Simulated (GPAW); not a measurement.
Crystal: PtSe.

```
Pt Se
1.0
     0.00000    2.79841    2.79841
     2.79841    0.00000    2.79841
     2.79841    2.79841    0.00000
Pt Se
1 1
Direct
  0.50000 0.50000 0.50000
  0.00000 0.00000 0.00000
```

The cell comes from a database or a generator and needn't be the stable form of this composition.

| Quantity | Value |
| --- | --- |
| Program | GPAW 26.7.0 |
| Task | relaxation of cell and atoms |
| Functional | BLYP |
| Dispersion | D3(BJ) |
| Potentials or basis | PAW data sets generated in the run's folder for this functional |
| Cutoff | 600 eV |
| Basis | pw |
| k mesh | 8 × 8 × 8 |
| Occupations | fermi-dirac, width 0.05 eV |
| Spin | no spin polarisation |

At the start: pressure -15.9 GPa; volume 21.91 Å³/atom.

Question: Where does the relaxation end?

Answer: Over 5 steps the energy falls by 223.7 meV/atom and the volume is 18.20 Å³/atom (-17.0 %); space group Fm-3m (No. 225, to 0.05 Å).

The path:
| step | energy change (eV) | largest force (eV/Å) | pressure (GPa) | volume (Å³) |
| --- | --- | --- | --- | --- |
| 1 | 0.0000 | 0.0000 | -15.86 | 43.83 |
| 2 | -0.1829 | 0.0000 | -13.41 | 41.84 |
| 3 | -0.3985 | 0.0000 | 8.46 | 34.44 |
| 4 | -0.4451 | 0.0000 | -1.62 | 36.81 |
| 5 | -0.4474 | 0.0000 | -0.13 | 36.40 |

Final structure:
```
Pt Se
1.0
     0.00000    2.63034    2.63034
     2.63034    0.00000    2.63034
     2.63034    2.63034    0.00000
Pt Se
1 1
Direct
  0.50000 0.50000 0.50000
  0.00000 0.00000 0.00000
```

Caveat: the real-space grid changes only in steps as the cell moves; the volume moved by over 15 % at a fixed basis, so the end points are rough; pairwise dispersion overbinds metals, which lowers pressure and volume.

Run time: a run of the BLYP+D3(BJ) cell relaxation behind this (2 atoms in its input) needed 94 s (wall time) on one thread of Arm Neoverse V1. The host was shared with other jobs.
